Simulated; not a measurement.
# GaH2− (singlet): inputs that go wrong

2 inputs are run for GaH2− (singlet) as typed; the log has to tell whether the result can be used and what must change.

Method: the settings change from run to run; program: unnamed code, Gaussian basis.

26 further runs of the same task are left out: 10 that didn't finish, 16 set aside as unsound or not needed. Runs told in other sessions of the task aren't counted.

### 1 What is computed

The geometry is a PBE0/def2-TZVPD stationary point (not a proven minimum) of the parent state, kept for this charge and spin. No spin-orbit coupling is included. The filled d shell of Ga may be among the frozen orbitals whatever the setting's name suggests.

3 atoms, charge -1, spin multiplicity 1.

Atoms are counted from 1 here; the program's logs count them from 0.

Bond lengths: Ga1–H2 1.611 Å, Ga1–H3 1.611 Å. Angles: H2–Ga1–H3 120.6°.

Coordinates:

```xyz
3

Ga    0.0000   -0.0224    0.0000
H     0.0000    0.7758   -1.3990
H     0.0000    0.7758    1.3990
```

### 2 Input 1

File in.yaml:

```yaml
crystal:
  periodic: [false, false, false]
  atoms:
    - {symbol: Ga, position_ang: [0.000000, -0.022429, 0.000000]}
    - {symbol: H, position_ang: [0.000000, 0.775750, -1.399012]}
    - {symbol: H, position_ang: [0.000000, 0.775750, 1.399012]}
basis:
  gaussian: {orbitals: aug-cc-pVDZ, point_charges: [{charge: -0.50, position_ang: [3.943, 0.416, -0.200]}]}
total_charge: -1
hamiltonian: {xc: pbe0}
correlation: {method: fic_mrcisd_q, electrons: outside_noble_gas, active_space: {window: {electrons: 2, orbitals: 2}}}
scf: {lower_state_search: full}
```

Started as:

```console
$ dft run in.yaml --threads 1 --pin off --events-out ev --progress --plain --max-ram 2393MiB
```

Standard output:

```text
Error: invalid value for `correlation.active_space`: it starts from restricted Hartree–Fock orbitals; set hamiltonian.xc: hf without magnetization.spin_polarized
```

Run time: 0.03 s. Hardware: 1 thread of Arm Neoverse V1, shared host.

What is wrong: The run was refused. An active space is asked on a functional's orbitals. To mend it, start from Hartree-Fock.

### 3 Input 2

File in.yaml:

```yaml
crystal:
  periodic: [false, false, false]
  atoms:
    - {symbol: Ga, position_ang: [0.000000, -0.022429, 0.000000]}
    - {symbol: H, position_ang: [0.000000, 0.775750, -1.399012]}
    - {symbol: H, position_ang: [0.000000, 0.775750, 1.399012]}
basis:
  gaussian: {orbitals: aug-cc-pVDZ}
total_charge: -1
hamiltonian: {xc: r2scan}
correlation: {active_space: {window: {electrons: 2, orbitals: 2}}}
accuracy: high
```

The command is unchanged.

Standard output:

```text
Error: invalid value for `correlation.active_space`: it starts from restricted Hartree–Fock orbitals; set hamiltonian.xc: hf without magnetization.spin_polarized
```

It took 0.03 s on 1 thread of Arm Neoverse V1, shared host.

**Diagnosis.** The run was refused. An active space is asked on a functional's orbitals. Cure: start from Hartree-Fock.

### 4 Summary

```
input                      level    ended                                                cause    time
    1  MRCISD+Q(2,2)/aug-cc-pVDZ  refused  an active space is asked on a functional's orbitals  0.03 s
    2    CASSCF(2,2)/aug-cc-pVDZ  refused  an active space is asked on a functional's orbitals  0.03 s
```

2 refused.
